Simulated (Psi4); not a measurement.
**GeTe (SMILES [Ge][Te]): M06-L/def2-TZVP (core potential)**

What is the vertical singlet–triplet gap of GeTe at M06-L/def2-TZVP (core potential)? 

The results are computed with Psi4 1.11.

2 further runs of the same task are left out: 2 that didn't finish.

## (1) The system as given

The species is GeTe (2 atoms), meant as a singlet with charge 0. As SMILES, `[Ge][Te]`. The bond length is the measured one.

Bond lengths: Ge1–Te2 2.340 Å.

## (2) Energy and gradient at M06-L/def2-TZVP (core potential)

Input file job.inp:

```
memory 1.6 GB

molecule geom {
  0 1
  Ge     0.000000     0.000000     0.000000
  Te     0.000000     0.000000     2.340165
  units angstrom
  symmetry c1
  no_reorient
  no_com
}

set {
  basis def2-TZVP
  reference rks
  puream true
  e_convergence 1e-09
  d_convergence 1e-08
  scf_type pk
  dft_radial_points 99
  dft_spherical_points 590
}

energy_value, wavefunction = gradient('m06-l', return_wfn=True)
oeprop(wavefunction, 'LOWDIN_CHARGES', 'MAYER_INDICES', 'DIPOLE', title='M06-L')
```

On the command line:

```console
$ psi4 -i job.inp -o job.out -n 1
```

job.out, cut to the lines that bear on the results:

```text
[...]
    !!!  WARNING: ECP capability is in beta. Please check occupations closely.  !!!
[...]
  Running in c1 symmetry.
[...]
  Nuclear repulsion =  173.666428561473225
[...]
  Multiplicity = 1
[...]
  Nalpha       = 28
  Nbeta        = 28
[...]
    Number of basis functions: 98
[...]
   @RKS iter   1: -2343.40346141507052   -3.10578e+00   3.13771e-02 DIIS/ADIIS
[...]
   @RKS iter  15: -2345.17699284703895   -1.90994e-11   3.96197e-09 DIIS
[...]
    Orbital Energies [Eh]
    ---------------------
    Doubly Occupied:
       1A   -398.080988     2A    -49.680341     3A    -44.101348
       4A    -44.101348     5A    -44.098837     6A     -6.230825
       7A     -6.171440     8A     -4.354928     9A     -4.354928
      10A     -4.347488    11A     -4.315131    12A     -4.315131
      13A     -4.313073    14A     -1.535825    15A     -1.535823
      16A     -1.534972    17A     -1.534350    18A     -1.534350
      19A     -1.143365    20A     -1.143364    21A     -1.138103
      22A     -1.138103    23A     -1.137324    24A     -0.585863
      25A     -0.411102    26A     -0.230553    27A     -0.225959
      28A     -0.225959
[...]
  @RKS Final Energy: -2345.17699284703895
   => Energetics <=
    Nuclear Repulsion Energy =            173.6664285614732250
    One-Electron Energy =               -3708.9518325615104004
    Two-Electron Energy =                1290.0670260171907557
    DFT Exchange-Correlation Energy =     -99.9586148641925263
    Empirical Dispersion Energy =           0.0000000000000000
    VV10 Nonlocal Energy =                  0.0000000000000000
    Total Energy =                      -2345.1769928470389459
[...]
  -Total Gradient:
     Atom            X                  Y                   Z
    ------   -----------------  -----------------  -----------------
       1        0.000000000152    -0.000000000618     0.007710384543
       2       -0.000000000149     0.000000000606    -0.007755317713
[...]
 Multipole Moments:
 ------------------------------------------------------------------------------------
     Multipole            Electronic (a.u.)      Nuclear  (a.u.)        Total (a.u.)
 ------------------------------------------------------------------------------------
 L = 1.  Multiply by 2.5417464519 to convert [e a0] to [Debye]
 Dipole X            :          0.0000002            0.0000000            0.0000002
 Dipole Y            :         -0.0000009            0.0000000           -0.0000009
 Dipole Z            :       -106.3796194          106.1345025           -0.2451169
 Magnitude           :                                                    0.2451169
[...]
```

Run time: 22 s. Hardware: 1 thread of Intel Xeon Platinum 8488C (Sapphire Rapids), shared host; peak memory 0.71 GiB.

## (3) The triplet: a single-point energy at UM06-L/def2-TZVP (core potential)

Input file job.inp:

```
memory 1.6 GB

molecule m {
  0 3
  Ge     0.000000     0.000000     0.000000
  Te     0.000000     0.000000     2.340165
  symmetry c1
}

set {
  reference uks
  puream true
  e_convergence 1e-09
  d_convergence 1e-06
  scf_type pk
  dft_radial_points 99
  dft_spherical_points 590
  maxiter 150
  orbital_optimizer_package ooo
}

energy_value, wavefunction = energy("m06-l/def2-TZVP", return_wfn=True)
```

On the command line:

```console
$ psi4 job.inp job.out -n 1
```

job.out, cut to the lines that bear on the results:

```text
[...]
    !!!  WARNING: ECP capability is in beta. Please check occupations closely.  !!!
[...]
  Running in c1 symmetry.
[...]
  Nuclear repulsion =  173.666428561473225
[...]
  Multiplicity = 3
[...]
  Nalpha       = 29
  Nbeta        = 27
[...]
    Number of basis functions: 98
[...]
   @UKS iter   1: -2343.32166910991464   -2.34332e+03   3.20013e-02 ADIIS+DIIS
[...]
   @UKS iter  16: -2345.08031762549854   -9.19044e-10   1.86670e-07 Converged
[...]
   @S^2 Observed:                2.006454844E+00
[...]
    Orbital Energies [Eh]
    ---------------------
    Alpha Occupied:
       1A   -398.054264     2A    -49.654464     3A    -44.076149
       4A    -44.074663     5A    -44.073842     6A     -6.206336
       7A     -6.199256     8A     -4.348501     9A     -4.339454
      10A     -4.339392    11A     -4.332613    12A     -4.325986
      13A     -4.325487    14A     -1.569312    15A     -1.566728
      16A     -1.566581    17A     -1.559148    18A     -1.558371
      19A     -1.119558    20A     -1.117900    21A     -1.117638
      22A     -1.113497    23A     -1.113049    24A     -0.620969
      25A     -0.422810    26A     -0.274122    27A     -0.245618
      28A     -0.238764    29A     -0.136043
    Alpha Virtual:
[...]
  @UKS Final Energy: -2345.08031762549672
   => Energetics <=
    Nuclear Repulsion Energy =            173.6664285614732250
    One-Electron Energy =               -3708.9605593852920720
    Two-Electron Energy =                1290.2071827405970907
    DFT Exchange-Correlation Energy =     -99.9933695422750901
    Empirical Dispersion Energy =           0.0000000000000000
    VV10 Nonlocal Energy =                  0.0000000000000000
    Total Energy =                      -2345.0803176254967184
[...]
 Multipole Moments:
 ------------------------------------------------------------------------------------
     Multipole            Electronic (a.u.)      Nuclear  (a.u.)        Total (a.u.)
 ------------------------------------------------------------------------------------
 L = 1.  Multiply by 2.5417464519 to convert [e a0] to [Debye]
 Dipole X            :         -0.0003215            0.0000000           -0.0003215
 Dipole Y            :          0.0002586            0.0000000            0.0002586
 Dipole Z            :         52.1304180          -51.6995702            0.4308478
 Magnitude           :                                                    0.4308480
[...]
```

Wall time 19 s (1 thread of Intel Xeon Platinum 8488C (Sapphire Rapids), shared host); peak memory 0.71 GiB.

## (4) Outcome

Level: M06-L/def2-TZVP (core potential).

```
                                        quantity           value
                           singlet: total energy  -2345.17699 Eh
                          singlet: dipole moment          0.62 D
                            singlet: HOMO energy        -6.15 eV
                            singlet: LUMO energy        -2.99 eV
                          singlet: HOMO–LUMO gap         3.16 eV
               singlet: largest force on an atom      0.399 eV/Å
                           triplet: total energy  -2345.08032 Eh
                          triplet: dipole moment          1.10 D
     triplet: HOMO energy (highest over α and β)        -3.70 eV
                                   triplet: ⟨S²⟩           2.006
vertical energy of the triplet above the singlet        2.631 eV
```

**Reading.** At this shape the triplet lies 2.63 eV (61 kcal/mol) above the singlet. The largest force (singlet) is 0.40 eV/Å: the shape isn't a stationary point for this species at this level.
